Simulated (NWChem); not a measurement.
```csv
,SMILES,formula,geometry optimised at
A,[SiH2]([SiH](O)O)F,Si2H5O2F,PBE0/def2-SVP
B,C1CC=CC=C1,C6H8,PBE0/def2-SVP
C,BrC(Br)(Br)Br,CBr4,PBE0/def2-SVP
D,[F][Ti]([F])([F])[SH],TiHSF3,PBE0/def2-SVP
```

Question: Rank by dipole moment, lowest first, as NWChem gives it at B3LYP/STO-3G. Flexible species stand in one conformer each, which need not be the lowest.

Answer: C (0.00 D), B (0.44 D), D (1.04 D), A (2.19 D)
